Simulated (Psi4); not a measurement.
**GeH3 (SMILES [GeH3]): UTPSS/def2-TZVPP**

Aim: the vertical doublet–quartet gap of GeH3 at UTPSS/def2-TZVPP, from 2 runs. 

Program for the calculation: Psi4 1.11.

## (1) Starting point

GeH3: 4 atoms, total charge 0, spin state doublet. SMILES: `[GeH3]`. The shape is that of a PBE0-D4/def2-TZVP optimisation.

Bond lengths: Ge1–H2 1.539 Å, Ge1–H3 1.539 Å, Ge1–H4 1.539 Å. Angles: H2–Ge1–H3 111.1°, H2–Ge1–H4 111.1°, H3–Ge1–H4 111.1°.

## (2) Energy and gradient at UTPSS/def2-TZVPP

run_ase.py

```python
import numpy as np
from ase.calculators.psi4 import Psi4
from ase import Atoms

a = Atoms(['Ge', 'H', 'H', 'H'], positions=[
    [0.214600, -0.125900, -0.249400],
    [1.055000, 0.109600, 1.018300],
    [-0.882800, -1.175900, -0.000100],
    [-0.386800, 1.192200, -0.768800],
])
calc = Psi4(atoms=a, method='tpss', basis='def2-TZVPP', memory='2200MB', num_threads=1, charge=0, multiplicity=2, label='calc', reference='uks')
calc.psi4.set_options({'puream': True, 'e_convergence': 1e-09, 'd_convergence': 1e-08, 'scf_type': 'pk', 'dft_radial_points': 99, 'dft_spherical_points': 590, 'maxiter': 100})
a.calc = calc

forces = a.get_forces()
print(f'energy: {a.get_potential_energy():.6f} eV')
print('forces / eV A^-1')
print(np.round(forces, 5))
```

Command:

```console
$ python run_ase.py
```

calc.dat:

```text
[...]
  Running in c1 symmetry.
[...]
  Nuclear repulsion =   33.632092845179443
[...]
  Multiplicity = 2
[...]
  Nalpha       = 18
  Nbeta        = 17
[...]
    Number of basis functions: 90
[...]
   @UKS iter   1: -2076.96624926248523   -1.32780e+00   3.57412e-02 DIIS/ADIIS
[...]
   @UKS iter  12: -2078.72491166843065   -8.18545e-12   4.52865e-09 DIIS
[...]
   @S^2 Observed:                7.521092630E-01
[...]
    Orbital Energies [Eh]
    ---------------------
    Alpha Occupied:
       1A   -397.717076     2A    -49.294032     3A    -43.832845
       4A    -43.830650     5A    -43.830649     6A     -6.030844
       7A     -4.221576     8A     -4.216518     9A     -4.216518
      10A     -1.096143    11A     -1.095176    12A     -1.095176
      13A     -1.091352    14A     -1.091351    15A     -0.513780
      16A     -0.323353    17A     -0.323351    18A     -0.196117
    Alpha Virtual:
      19A      0.007396    20A      0.025120    21A      0.025122
      22A      0.129463    23A      0.152784    24A      0.152784
      25A      0.183143    26A      0.183144    27A      0.267638
[...]
  @UKS Final Energy: -2078.72491166843065
   => Energetics <=
    Nuclear Repulsion Energy =             33.6320928451794430
    One-Electron Energy =               -2962.6985535575049653
    Two-Electron Energy =                 930.4077997775468702
    DFT Exchange-Correlation Energy =     -80.0662507336521259
    Empirical Dispersion Energy =           0.0000000000000000
    VV10 Nonlocal Energy =                  0.0000000000000000
    Total Energy =                      -2078.7249116684306500
  UHF NO Occupations:
  HONO-2 :   16  A 1.9997791
  HONO-1 :   17  A 1.9994251
[...]
 Multipole Moments:
 ------------------------------------------------------------------------------------
     Multipole            Electronic (a.u.)      Nuclear  (a.u.)        Total (a.u.)
 ------------------------------------------------------------------------------------
 L = 1.  Multiply by 2.5417464519 to convert [e a0] to [Debye]
 Dipole X            :          0.8884500           -0.8784999            0.0099501
 Dipole Y            :         -0.5212104            0.5153921           -0.0058183
 Dipole Z            :         -1.0325019            1.0209594           -0.0115425
 Magnitude           :                                                    0.0163122
[...]
  -Total Gradient:
     Atom            X                  Y                   Z
    ------   -----------------  -----------------  -----------------
       1       -0.001186843897     0.000708264493     0.001392317280
       2        0.000009349005    -0.000257244237    -0.000788504237
       3        0.000670373159     0.000177301580    -0.000433260198
       4        0.000507359455    -0.000628272362    -0.000170722885
[...]
```

On the terminal:

```text
energy: -56564.986010 eV
forces / eV A^-1
[[ 0.06103 -0.03642 -0.0716 ]
 [-0.00048  0.01323  0.04055]
 [-0.03447 -0.00912  0.02228]
 [-0.02609  0.03231  0.00878]]
```

It took 28 s on 1 thread of Intel Xeon 6975P-C (Granite Rapids), shared host; peak memory 1.1 GiB.

## (3) The quartet: a single-point energy at UTPSS/def2-TZVPP

job.dat

```
memory 2200 MB

molecule {
  0 4
  Ge     0.214600    -0.125900    -0.249400
  H      1.055000     0.109600     1.018300
  H     -0.882800    -1.175900    -0.000100
  H     -0.386800     1.192200    -0.768800
  symmetry c1
}

set basis def2-TZVPP
set reference uks
set puream true
set e_convergence 1e-09
set d_convergence 1e-08
set scf_type pk
set dft_radial_points 99
set dft_spherical_points 590
set maxiter 100

energy_value, wavefunction = energy('tpss', return_wfn=True)
oeprop(wavefunction, 'MULLIKEN_CHARGES', 'DIPOLE', 'MAYER_INDICES', title='TPSS')
```

Command:

```console
$ psi4 -i job.dat -o job.out -n 1
```

job.out:

```text
[...]
  Running in c1 symmetry.
[...]
  Nuclear repulsion =   33.632092845179443
[...]
  Multiplicity = 4
[...]
  Nalpha       = 19
  Nbeta        = 16
[...]
    Number of basis functions: 90
[...]
   @UKS iter   1: -2076.77217169806545   -1.13373e+00   3.52521e-02 ADIIS/DIIS
[...]
   @UKS iter  23: -2078.43586141070818   -2.72848e-12   4.37967e-09 DIIS
[...]
   @S^2 Observed:                3.754329445E+00
[...]
    Orbital Energies [Eh]
    ---------------------
    Alpha Occupied:
       1A   -397.745619     2A    -49.323482     3A    -43.863108
       4A    -43.860284     5A    -43.859535     6A     -6.060344
       7A     -4.254219     8A     -4.245579     9A     -4.243821
      10A     -1.131823    11A     -1.127359    12A     -1.127134
      13A     -1.119532    14A     -1.119431    15A     -0.571716
      16A     -0.409067    17A     -0.360863    18A     -0.228506
      19A     -0.050497
    Alpha Virtual:
      20A     -0.011830    21A     -0.008570    22A      0.099147
      23A      0.124014    24A      0.127508    25A      0.140491
[...]
  @UKS Final Energy: -2078.43586141070818
   => Energetics <=
    Nuclear Repulsion Energy =             33.6320928451794430
    One-Electron Energy =               -2961.3724722812212349
    Two-Electron Energy =                 929.3421552323279684
    DFT Exchange-Correlation Energy =     -80.0376372069946314
    Empirical Dispersion Energy =           0.0000000000000000
    VV10 Nonlocal Energy =                  0.0000000000000000
    Total Energy =                      -2078.4358614107081848
  UHF NO Occupations:
  HONO-2 :   17  A 1.0000000
  HONO-1 :   18  A 1.0000000
[...]
 Multipole Moments:
 ------------------------------------------------------------------------------------
     Multipole            Electronic (a.u.)      Nuclear  (a.u.)        Total (a.u.)
 ------------------------------------------------------------------------------------
 L = 1.  Multiply by 2.5417464519 to convert [e a0] to [Debye]
 Dipole X            :          1.0516770           -0.8784999            0.1731770
 Dipole Y            :         -0.5232623            0.5153921           -0.0078703
 Dipole Z            :         -0.9334541            1.0209594            0.0875053
 Magnitude           :                                                    0.1941891
[...]
  Mulliken Charges: (a.u.)
   Center  Symbol    Alpha    Beta     Spin     Total
       1    GE    16.77662 15.15471  1.62191  0.06867
       2     H     0.97134  0.07258  0.89876 -0.04392
       3     H     0.62608  0.38629  0.23979 -0.01238
       4     H     0.62596  0.38641  0.23954 -0.01237
   Total alpha = 19.00000, Total beta = 16.00000, Total charge = -0.00000
  Mayer Bond Indices:
  Total Bond Index:
  Irrep: 1 Size: 4 x 4
[...]
```

It took 41 s on 1 thread of Intel Xeon 6975P-C (Granite Rapids), shared host; peak memory 1 GiB.

## (4) Outcome

Level: UTPSS/def2-TZVPP.

```
                                        quantity           value
                           doublet: total energy  -2078.72491 Eh
                          doublet: dipole moment          0.04 D
     doublet: HOMO energy (highest over α and β)        -5.34 eV
      doublet: LUMO energy (lowest over α and β)        -3.66 eV
                                   doublet: ⟨S²⟩           0.752
               doublet: largest force on an atom      0.101 eV/Å
                           quartet: total energy  -2078.43586 Eh
                          quartet: dipole moment          0.49 D
     quartet: HOMO energy (highest over α and β)        -1.37 eV
                                   quartet: ⟨S²⟩           3.754
vertical energy of the quartet above the doublet        7.865 eV
```

**Reading.** At this shape the quartet lies 7.87 eV (759 kJ/mol) above the doublet.
